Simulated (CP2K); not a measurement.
# GeSiH4F (SMILES F[SiH][GeH3]) at AM1

What is the vertical electron affinity of GeSiH4F at AM1? 

The results are computed with CP2K 2026.2.

4 further runs of the same task are left out: 1 that didn't finish, 3 set aside as unsound or not needed. Runs told in other sessions of the task aren't counted.

## (1) The system as given

GeSiH4F: 7 atoms, total charge 0, spin state doublet. SMILES: `F[SiH][GeH3]`. The coordinates come from a PBE0-D4/def2-TZVP relaxation.

Bond lengths: F1–Si2 1.610 Å, Si2–Ge3 2.385 Å, Si2–H4 1.495 Å, Ge3–H5 1.537 Å, Ge3–H6 1.536 Å, Ge3–H7 1.540 Å. Angles: F1–Si2–Ge3 110.1°, F1–Si2–H4 106.5°, Ge3–Si2–H4 113.1°, Si2–Ge3–H5 107.7°, Si2–Ge3–H6 109.9°, Si2–Ge3–H7 112.2°, H5–Ge3–H6 109.0°, H5–Ge3–H7 109.1°, H6–Ge3–H7 108.9°.

## (2) A single-point energy at AM1

Contents of molecule.pdb:

```
HETATM    1 F    MOL A   1      -0.828  -1.798   1.410  1.00  0.00           F
HETATM    2 Si   MOL A   1      -0.880  -1.140  -0.059  1.00  0.00          SI
HETATM    3 Ge   MOL A   1       0.334   0.913  -0.082  1.00  0.00          GE
HETATM    4 H    MOL A   1      -0.325  -2.159  -1.002  1.00  0.00           H
HETATM    5 H    MOL A   1       0.290   1.465  -1.516  1.00  0.00           H
HETATM    6 H    MOL A   1      -0.331   1.925   0.863  1.00  0.00           H
HETATM    7 H    MOL A   1       1.803   0.726   0.340  1.00  0.00           H
END
```

Contents of run.inp:

```
&GLOBAL
  PROJECT run
  RUN_TYPE ENERGY
  PRINT_LEVEL MEDIUM
&END

&FORCE_EVAL
  METHOD QS
  &DFT
    MULTIPLICITY 2
    UKS T
    &QS
      METHOD AM1
      EPS_DEFAULT 1.0E-10
      &SE
        &COULOMB
          CUTOFF [angstrom] 50
          RC_RANGE [angstrom] 0
        &END
        &EXCHANGE
          CUTOFF [angstrom] 50
          RC_RANGE [angstrom] 0
        &END
      &END
    &END
    &POISSON
      PERIODIC NONE
      POISSON_SOLVER ANALYTIC
    &END
    &SCF
      SCF_GUESS ATOMIC
      EPS_SCF 1.0E-06
      MAX_SCF 80
      ADDED_MOS 4
      &DIAGONALIZATION
        ALGORITHM STANDARD
      &END
      &MIXING
        METHOD DIRECT_P_MIXING
        ALPHA 0.4
      &END
    &END
    &PRINT
      &MOMENTS
        PERIODIC F
        REFERENCE COM
        MAX_MOMENT 1
      &END
      &MO ON
        ENERGIES T
        OCCUPATION_NUMBERS T
        NDIGITS 6
        &EACH
          QS_SCF 0
        &END
        ADD_LAST NUMERIC
      &END
      &HIRSHFELD OFF
      &END
    &END
  &END
  &SUBSYS
    &CELL
      ABC 10.7 12.1 10.9
      PERIODIC NONE
    &END
    &TOPOLOGY
      COORD_FILE_NAME molecule.pdb
      COORD_FILE_FORMAT PDB
      CONN_FILE_FORMAT OFF
      &CENTER_COORDINATES
      &END
    &END
  &END
&END
```

Run with:

```
$ OMP_NUM_THREADS=1 cp2k.psmp -i run.inp > run.out 2>&1
```

The log of the run, cut to the lines that bear on the results:

```text
CP2K| version string:                                       CP2K version 2026.2
[...]
 GLOBAL| Method name                                                        CP2K
[...]
 GLOBAL| Run type                                                         ENERGY
[...]
                             - Atoms:                                          7
[...]
                             - Spherical basis functions:                     16
[...]
 Number of electrons:                                                         10
[...]
     1 P_Mix/Diag. 0.40E+00    0.0     0.41840152       -23.1433734697 -2.31E+01
[...]
    27 DIIS/Diag.  0.16E-06    0.0     0.00000058       -25.9558167759  6.68E-13
  *** SCF run converged in    27 steps ***
  Core-core repulsion energy [eV]:                            734.01464242960549
  Core Hamiltonian energy [eV]:                             -1156.47378610978990
  Two-electron integral energy [eV]:                         -567.66909983938535
  Electronic energy [eV]:                                   -1440.30833602948269
  Total energy [eV]:                                         -706.29369359987709
  Atomic reference energy [eV]:                               704.02440929250838
  Heat of formation [kcal/mol]:                               -52.33094346042310
[...]
 SE_DIPOLE| Moment [Debye]          1.39862359       0.88667304       1.07307040
 SE_DIPOLE| Derivative [a.u.]       0.00000000       0.00000000       0.00000000
 ENERGY| Total FORCE_EVAL ( QS ) energy [hartree]            -25.955816775915387
[...]
```

Run time: 0.3 s. Hardware: 1 thread of Arm Neoverse V1, shared host.

## (3) The singlet anion at the same level

molecule.pdb is that of step 2.

Contents of mol.inp:

```
&FORCE_EVAL
 METHOD QUICKSTEP
 &DFT
  CHARGE -1
  MULTIPLICITY 1
  &QS
   METHOD AM1
   EPS_DEFAULT 1.0E-10
   &SE
    &COULOMB
     CUTOFF [angstrom] 50
     RC_RANGE [angstrom] 0
    &END COULOMB
    &EXCHANGE
     CUTOFF [angstrom] 50
     RC_RANGE [angstrom] 0
    &END EXCHANGE
   &END SE
  &END QS
  &POISSON
   PERIODIC NONE
   POISSON_SOLVER ANALYTIC
  &END POISSON
  &SCF
   SCF_GUESS ATOMIC
   EPS_SCF 1.0E-06
   MAX_SCF 80
   ADDED_MOS 4
   &DIAGONALIZATION
    ALGORITHM STANDARD
   &END DIAGONALIZATION
   &MIXING
    METHOD DIRECT_P_MIXING
    ALPHA 0.4
   &END MIXING
  &END SCF
  &PRINT
   &MOMENTS
    PERIODIC F
    REFERENCE COM
    MAX_MOMENT 1
   &END MOMENTS
   &MO ON
    ENERGIES T
    OCCUPATION_NUMBERS T
    NDIGITS 6
    &EACH
     QS_SCF 0
    &END EACH
    ADD_LAST NUMERIC
   &END MO
   &HIRSHFELD OFF
   &END HIRSHFELD
  &END PRINT
 &END DFT
 &SUBSYS
  &CELL
   ABC [angstrom] 10.7 12.1 10.9
   PERIODIC NONE
  &END CELL
  &TOPOLOGY
   COORD_FILE_NAME molecule.pdb
   COORD_FILE_FORMAT PDB
   CONN_FILE_FORMAT OFF
   &CENTER_COORDINATES
   &END CENTER_COORDINATES
  &END TOPOLOGY
 &END SUBSYS
&END FORCE_EVAL

&GLOBAL
 PROJECT mol
 RUN_TYPE ENERGY
 PRINT_LEVEL MEDIUM
&END GLOBAL
```

Run with:

```
$ OMP_NUM_THREADS=1 cp2k.psmp -i mol.inp > mol.out 2>&1
```

The log of the run, cut to the lines that bear on the results:

```text
CP2K| version string:                                       CP2K version 2026.2
[...]
 GLOBAL| Method name                                                        CP2K
[...]
 GLOBAL| Run type                                                         ENERGY
[...]
                             - Atoms:                                          7
[...]
                             - Spherical basis functions:                     16
[...]
 Number of electrons:                                                         20
[...]
     1 P_Mix/Diag. 0.40E+00    0.0     0.80512803       -23.3967138845 -2.34E+01
[...]
    24 DIIS/Diag.  0.24E-06    0.0     0.00000079       -26.0028602746 -9.38E-13
  *** SCF run converged in    24 steps ***
  Core-core repulsion energy [eV]:                            734.01464242960549
  Core Hamiltonian energy [eV]:                             -1182.58825556826105
  Two-electron integral energy [eV]:                         -518.00039832222012
  Electronic energy [eV]:                                   -1441.58845472937082
  Total energy [eV]:                                         -707.57381229976556
  Atomic reference energy [eV]:                               704.02440929250838
  Heat of formation [kcal/mol]:                               -81.85118430859356
[...]
 SE_DIPOLE| Moment [Debye]         -3.05169796      -2.71688643      -0.29280981
 SE_DIPOLE| Derivative [a.u.]       0.00000000       0.00000000       0.00000000
 ENERGY| Total FORCE_EVAL ( QS ) energy [hartree]            -26.002860274571560
[...]
```

Run time: 0.28 s. Hardware: 1 thread of Arm Neoverse V1, shared host.

## (4) Outcome

Level: AM1.

```
                                           quantity           value
                      doublet GeSiH4F: total energy    -25.95582 Eh
                     doublet GeSiH4F: dipole moment          1.97 D
doublet GeSiH4F: HOMO energy (highest over α and β)        -9.24 eV
 doublet GeSiH4F: LUMO energy (lowest over α and β)        -1.07 eV
                 doublet GeSiH4F: heat of formation  -52.3 kcal/mol
                        singlet anion: total energy    -26.00286 Eh
                         singlet anion: HOMO energy        -1.61 eV
                         singlet anion: LUMO energy         5.04 eV
                       singlet anion: HOMO–LUMO gap         6.64 eV
                   singlet anion: heat of formation  -81.9 kcal/mol
  vertical electron affinity (to the singlet anion)        1.280 eV
```

What this shows: At fixed nuclei the extra electron is bound by 1.28 eV (124 kJ/mol). A minimal valence basis can't be trusted even for the sign of an electron affinity.
